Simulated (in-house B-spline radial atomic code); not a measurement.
# Og⁹¹⁺: excited configurations

Aim: the energies of several excited configurations of Og⁹¹⁺ above a reference configuration, each from its own self-consistent run.

The numbers are computed with in-house B-spline radial atomic code version 1 (Dirac-Hartree-Fock, average of configuration, Fermi nucleus, basis-set limit), except any that are marked as measured or tabulated.

## (1) What is computed

* element: oganesson (Z = 118)
* charge: +91
* electrons: 27
* configuration: [Ar] 3d9
* Hamiltonian: Dirac-Coulomb
* nucleus: Fermi, rms radius 6.135 fm

Outer shells as boxes (Hund's rule):

[Ar] 3d9
```
[Ar] core
3d [↑↓][↑↓][↑↓][↑↓][↑ ]
```

The boxes draw the filling by Hund's rule, which heavy ions in jj coupling don't follow; these runs average over all states of the configuration.

The configuration is taken from the isoelectronic series, and need not be the lowest at this charge.

The run's settings:

```ini
Z = 118
electrons = 27.0
configuration = [Ar] 3d9
hamiltonian = dirac
method = hf
spin_polarised = False
nucleus = fermi
rms_radius = 6.1351936736526005
mass_number = 295
atomic_mass = 295.216178
speed_of_light = 137.035999084
```

From the earlier run of the reference: total energy -45061.611447 hartree. Levels, eight at most:

```tsv
orbital	occupation	energy (eV)	<r> (bohr)
2s1/2	2	-54321.0	0.03601
2p1/2	2	-53373.0	0.02734
2p3/2	4	-38482.3	0.04174
3s1/2	2	-19871.7	0.09490
3p1/2	2	-19403.0	0.08693
3p3/2	4	-15562.6	0.1105
3d3/2	3.6	-14850.6	0.09369
3d5/2	5.4	-14228.4	0.09991
```

## (2) Configuration [Ne] 3s2 3p5 3d9 6d1

The settings differ from step 1 so:

```diff
@@ -2,3 +2,3 @@
 electrons = 27.0
-configuration = [Ar] 3d9
+configuration = [Ne] 3s2 3p5 3d9 6d1
 hamiltonian = dirac
```

The program writes no log. Results of the run, from its result record (rounded, main fields):

```text
{
  "status": "converged",
  "iterations": 7,
  "energy [hartree]": {"total": -44567.8293816, "kinetic": 71954.6807505, "nuclear": -120926.355828, "coulomb": 4833.77525062, "exact_exchange": -429.929554887},
  "breit [hartree]": {"gaunt": 95.2096, "retardation": -8.65367, "frequency_dependence": -2.945461},
  "qed [hartree]": {"uehling": -45.91745, "wichmann_kroll": 2.964695},
  "recoil [hartree]": 0.04107134,
  "orbitals [hartree, bohr; first row names the columns]": [
    ["name", "occ", "eps", "<r>"],
    ["1s1/2", 2.0, -8482.1611, 0.0088196],
    ["2s1/2", 2.0, -2004.7923, 0.035994],
    ["2p1/2", 2.0, -1970.3183, 0.027339],
    ["2p3/2", 4.0, -1422.2986, 0.041736],
    ["3s1/2", 2.0, -735.73685, 0.094695],
    ["3p1/2", 1.6667, -719.26653, 0.086696],
    ["3p3/2", 3.3333, -577.45202, 0.11009],
    ["3d3/2", 3.6, -551.6046, 0.093335],
    ["3d5/2", 5.4, -528.58006, 0.0995],
    ["6d3/2", 0.4, -126.54358, 0.5114],
    ["6d5/2", 0.6, -124.04709, 0.52257]
  ],
  "sum_r [bohr^k]": {"-1": 1026.341, "1": 2.403519, "2": 0.4989249},
  "energy_minus_base [hartree]": 493.782065
}
```

It took 0.46 s on 1 thread, shared host.

energy_minus_base is the energy less that of the reference run.

## (3) Run with [Ne] 3s2 3p5 3d10

The settings differ from step 2 so:

```diff
@@ -2,3 +2,3 @@
 electrons = 27.0
-configuration = [Ne] 3s2 3p5 3d9 6d1
+configuration = [Ne] 3s2 3p5 3d10
 hamiltonian = dirac
```

Main fields:

```text
{
  "status": "converged",
  "iterations": 7,
  "energy [hartree]": {"total": -44974.1412318, "kinetic": 72372.0301197, "nuclear": -121931.162483, "coulomb": 5030.25917379, "exact_exchange": -445.268042225},
  "breit [hartree]": {"gaunt": 96.08027, "retardation": -8.766977, "frequency_dependence": -2.952664},
  "qed [hartree]": {"uehling": -45.9013, "wichmann_kroll": 2.963679},
  "recoil [hartree]": 0.04109513,
  "orbitals [hartree, bohr; first row names the columns]": [
    ["name", "occ", "eps", "<r>"],
    ["1s1/2", 2.0, -8473.5321, 0.0088196],
    ["2s1/2", 2.0, -1996.4261, 0.036005],
    ["2p1/2", 2.0, -1961.8441, 0.027347],
    ["2p3/2", 4.0, -1414.1307, 0.041765],
    ["3s1/2", 2.0, -729.61514, 0.094911],
    ["3p1/2", 1.6667, -712.94295, 0.086918],
    ["3p3/2", 3.3333, -571.96605, 0.11046],
    ["3d3/2", 4.0, -545.18921, 0.093727],
    ["3d5/2", 6.0, -522.37399, 0.099939]
  ],
  "sum_r [bohr^k]": {"-1": 1034.856, "1": 1.988834, "2": 0.207738},
  "energy_minus_base [hartree]": 87.470215
}
```

Wall time 0.36 s (1 thread, shared host).

Radial density 4πr²n(r) and radial functions P(r) = rR(r):

```tsv
r (bohr)	4πr²n	3p3/2	3d5/2
0.000745	79.54	0.0183	0.0001
0.00104	107.2	0.0329	0.0002
0.00144	138.7	0.0577	0.0005
0.00200	172.4	0.1009	0.0013
0.00278	203.2	0.1744	0.0033
0.00386	223.0	0.2952	0.0081
0.00537	224.4	0.4880	0.0198
0.00746	206.5	0.7753	0.0470
0.0104	182.5	1.1713	0.1095
0.0144	178.5	1.6205	0.2406
0.0200	204.9	1.9879	0.5034
0.0278	227.7	1.9711	0.9766
0.0386	204.4	1.1985	1.7019
0.0537	174.4	-0.4610	2.5773
0.0746	192.4	-2.3788	3.2078
0.104	171.0	-3.2881	3.0609
0.144	73.29	-2.5114	2.0456
0.200	10.91	-1.0381	0.8296
0.278	0.3879	-0.1965	0.1674
0.387	0.001877	-0.0129	0.0126
```

Clear maxima of the radial density (full grid of the record): 0.0046, 0.028, 0.088 bohr.

## (4) Configuration [Ar] 3d8 4s1

The settings differ from step 3 so:

```diff
@@ -2,3 +2,3 @@
 electrons = 27.0
-configuration = [Ne] 3s2 3p5 3d10
+configuration = [Ar] 3d8 4s1
 hamiltonian = dirac
```

Main fields:

```text
{
  "status": "converged",
  "iterations": 7,
  "energy [hartree]": {"total": -44894.157022, "kinetic": 72714.8124022, "nuclear": -122103.489939, "coulomb": 4930.31115664, "exact_exchange": -435.790641652},
  "breit [hartree]": {"gaunt": 96.68539, "retardation": -8.826375, "frequency_dependence": -3.011688},
  "qed [hartree]": {"uehling": -46.34367, "wichmann_kroll": 2.991727},
  "recoil [hartree]": 0.04106569,
  "orbitals [hartree, bohr; first row names the columns]": [
    ["name", "occ", "eps", "<r>"],
    ["1s1/2", 2.0, -8475.2264, 0.0088211],
    ["2s1/2", 2.0, -2000.8369, 0.036006],
    ["2p1/2", 2.0, -1965.7696, 0.027338],
    ["2p3/2", 4.0, -1418.5616, 0.041719],
    ["3s1/2", 2.0, -733.35599, 0.094727],
    ["3p1/2", 2.0, -716.07788, 0.086762],
    ["3p3/2", 4.0, -574.35221, 0.11026],
    ["3d3/2", 3.2, -548.93377, 0.093396],
    ["3d5/2", 4.8, -525.91842, 0.09958],
    ["4s1/2", 1.0, -364.45123, 0.18843]
  ],
  "sum_r [bohr^k]": {"-1": 1036.332, "1": 2.08051, "2": 0.2374251},
  "energy_minus_base [hartree]": 167.454425
}
```

Wall time 0.36 s (1 thread, shared host).

## (5) Run with [Ne] 3s2 3p5 3d9 7f1

The settings differ from step 4 so:

```diff
@@ -2,3 +2,3 @@
 electrons = 27.0
-configuration = [Ar] 3d8 4s1
+configuration = [Ne] 3s2 3p5 3d9 7f1
 hamiltonian = dirac
```

Main fields:

```text
{
  "status": "converged",
  "iterations": 7,
  "energy [hartree]": {"total": -44531.3625704, "kinetic": 71914.503594, "nuclear": -120832.431524, "coulomb": 4816.35802716, "exact_exchange": -429.792667116},
  "breit [hartree]": {"gaunt": 95.14302, "retardation": -8.64092, "frequency_dependence": -2.94456},
  "qed [hartree]": {"uehling": -45.91848, "wichmann_kroll": 2.964758},
  "recoil [hartree]": 0.04106258,
  "orbitals [hartree, bohr; first row names the columns]": [
    ["name", "occ", "eps", "<r>"],
    ["1s1/2", 2.0, -8482.9634, 0.0088196],
    ["2s1/2", 2.0, -2005.5408, 0.035993],
    ["2p1/2", 2.0, -1971.0865, 0.027338],
    ["2p3/2", 4.0, -1423.0277, 0.041734],
    ["3s1/2", 2.0, -736.34945, 0.094687],
    ["3p1/2", 1.6667, -719.89346, 0.086687],
    ["3p3/2", 3.3333, -578.04424, 0.11008],
    ["3d3/2", 3.6, -552.22019, 0.093322],
    ["3d5/2", 5.4, -529.18486, 0.099487],
    ["7f5/2", 0.42857, -88.923916, 0.70869],
    ["7f7/2", 0.57143, -88.319236, 0.71427]
  ],
  "sum_r [bohr^k]": {"-1": 1025.545, "1": 2.597083, "2": 0.7689462},
  "energy_minus_base [hartree]": 530.248876
}
```

Wall time 0.6 s (1 thread, shared host).

## (6) [Ne] 3s2 3p5 3d9 7s1

The settings differ from step 5 so:

```diff
@@ -2,3 +2,3 @@
 electrons = 27.0
-configuration = [Ne] 3s2 3p5 3d9 7f1
+configuration = [Ne] 3s2 3p5 3d9 7s1
 hamiltonian = dirac
```

Main fields:

```text
{
  "status": "converged",
  "iterations": 7,
  "energy [hartree]": {"total": -44546.3094756, "kinetic": 71962.5560658, "nuclear": -120897.896755, "coulomb": 4818.91532916, "exact_exchange": -429.884115501},
  "breit [hartree]": {"gaunt": 95.21425, "retardation": -8.648771, "frequency_dependence": -2.943115},
  "qed [hartree]": {"uehling": -45.96646, "wichmann_kroll": 2.967489},
  "recoil [hartree]": 0.04110718,
  "orbitals [hartree, bohr; first row names the columns]": [
    ["name", "occ", "eps", "<r>"],
    ["1s1/2", 2.0, -8482.6976, 0.0088196],
    ["2s1/2", 2.0, -2005.4262, 0.035993],
    ["2p1/2", 2.0, -1970.9208, 0.027339],
    ["2p3/2", 4.0, -1422.9148, 0.041735],
    ["3s1/2", 2.0, -736.30638, 0.094684],
    ["3p1/2", 1.6667, -719.82861, 0.086689],
    ["3p3/2", 3.3333, -577.98645, 0.11008],
    ["3d3/2", 3.6, -552.15899, 0.093324],
    ["3d5/2", 5.4, -529.12658, 0.099488],
    ["7s1/2", 1.0, -103.52534, 0.66519]
  ],
  "sum_r [bohr^k]": {"-1": 1026.102, "1": 2.550424, "2": 0.6900546},
  "energy_minus_base [hartree]": 515.301971
}
```

Wall time 0.44 s (1 thread, shared host).

## (7) All configurations in order

| net move | configuration | energy above the reference (eV) | largest <r> (bohr) |
| --- | --- | --- | --- |
| 3p → 3d | [Ne] 3s2 3p5 3d10 | 2380.19 | 0.110 |
| 3d → 4s | [Ar] 3d8 4s1 | 4556.67 | 0.188 |
| 3p → 6d | [Ne] 3s2 3p5 3d9 6d1 | 13436.5 | 0.523 |
| 3p → 7s | [Ne] 3s2 3p5 3d9 7s1 | 14022.1 | 0.665 |
| 3p → 7f | [Ne] 3s2 3p5 3d9 7f1 | 14428.8 | 0.714 |

Quantum defects of the promoted electron, δ = n − ζ/√(−2ε) with ζ = 92 and ε its orbital energy in hartree:

| promotion | δ |
| --- | --- |
| 3d → 4s | 0.592 |
| 3p → 6d | 0.182 |
| 3p → 7s | 0.606 |
| 3p → 7f | 0.088 |

What this shows: The lowest of them is 3p → 3d at 2380.19 eV and the highest 3p → 7f at 14428.8 eV. Of those tabulated, the defect is largest for 7s (0.61) and least for 7f (0.09); at this charge much of the defect is relativistic. Two partly filled shells share a symmetry and can mix in the average, which may lower the energy, for: 3p → 6d. These are averages over configurations, without correlation, not spectroscopic levels.
